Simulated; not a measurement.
# C3H9GdS3 (Gd(SMe)3): the cost of one run

The runs use an electronic-structure code, Gaussian basis; the settings change from run to run.

**1. The relaxed structure**

An earlier PBE-D4/def2-SVP relaxation fixed the geometry. Gd takes a core potential in def2 sets; no spin-orbit term is included.

16 atoms, charge 0, spin multiplicity 8.

Atoms are counted from 1 here; the program's logs count them from 0.

Bond lengths: Gd1–S2 2.564 Å, Gd1–C3 2.891 Å, Gd1–S7 2.546 Å, Gd1–C8 3.076 Å, Gd1–S12 2.574 Å, S2–C3 1.842 Å, C3–H4 1.131 Å, C3–H5 1.108 Å, C3–H6 1.107 Å, S7–C8 1.843 Å, C8–H9 1.122 Å, C8–H10 1.107 Å, C8–H11 1.107 Å, S12–C13 1.845 Å, C13–H14 1.114 Å, C13–H15 1.108 Å, C13–H16 1.107 Å. Angles: S2–Gd1–C3 38.9°, S2–Gd1–S7 114.3°, S2–Gd1–C8 149.6°, S2–Gd1–S12 116.4°, C3–Gd1–S7 105.0°, C3–Gd1–C8 123.8°, C3–Gd1–S12 90.1°, S7–Gd1–C8 36.8°, S7–Gd1–S12 113.9°, C8–Gd1–S12 81.4°, Gd1–S2–C3 80.2°, Gd1–C3–S2 60.9°, Gd1–C3–H4 54.5°, Gd1–C3–H5 129.2°, Gd1–C3–H6 120.4°, S2–C3–H4 115.0°, S2–C3–H5 110.6°, S2–C3–H6 110.8° and more.

**2. r2SCAN0/def2-SVP**

Options: multiplicity 10, D3(BJ) dispersion, high accuracy.

File in.yaml:

```yaml
crystal:
  periodic: [false, false, false]
  atoms:
    - {symbol: Gd, position_ang: [0.265828, 0.979150, 0.659393]}
    - {symbol: S, position_ang: [2.729662, 0.285856, 0.811033]}
    - {symbol: C, position_ang: [2.223643, -0.675650, -0.676440]}
    - {symbol: H, position_ang: [1.117111, -0.648162, -0.910314]}
    - {symbol: H, position_ang: [2.443265, -1.752197, -0.537127]}
    - {symbol: H, position_ang: [2.745660, -0.305907, -1.579439]}
    - {symbol: S, position_ang: [-0.185899, 2.899259, -0.950773]}
    - {symbol: C, position_ang: [-1.977487, 2.494096, -0.800955]}
    - {symbol: H, position_ang: [-2.193503, 1.661749, -0.080357]}
    - {symbol: H, position_ang: [-2.382398, 2.169755, -1.778773]}
    - {symbol: H, position_ang: [-2.538330, 3.382297, -0.450786]}
    - {symbol: S, position_ang: [-1.454314, -0.930071, 0.514260]}
    - {symbol: C, position_ang: [-0.366483, -2.185247, 1.318099]}
    - {symbol: H, position_ang: [0.622709, -1.770310, 1.619560]}
    - {symbol: H, position_ang: [-0.184814, -3.024134, 0.617927]}
    - {symbol: H, position_ang: [-0.864661, -2.580483, 2.224673]}
basis:
  gaussian: {orbitals: def2-SVP}
magnetization: {spin_polarized: true, initial_magnetization: 9}
hamiltonian: {xc: {name: r2SCAN0}, dispersion: d3bj}
accuracy: high
output: {forces: true}
```

On the command line:

```sh
$ dft run in.yaml --threads 4 --pin off --events-out ev --progress --plain --max-ram 6963MiB
```

Q: Estimate wall time and peak memory on 4 threads of Arm Neoverse V2, shared host.

About 6.2 min, with a peak of 3 GiB.
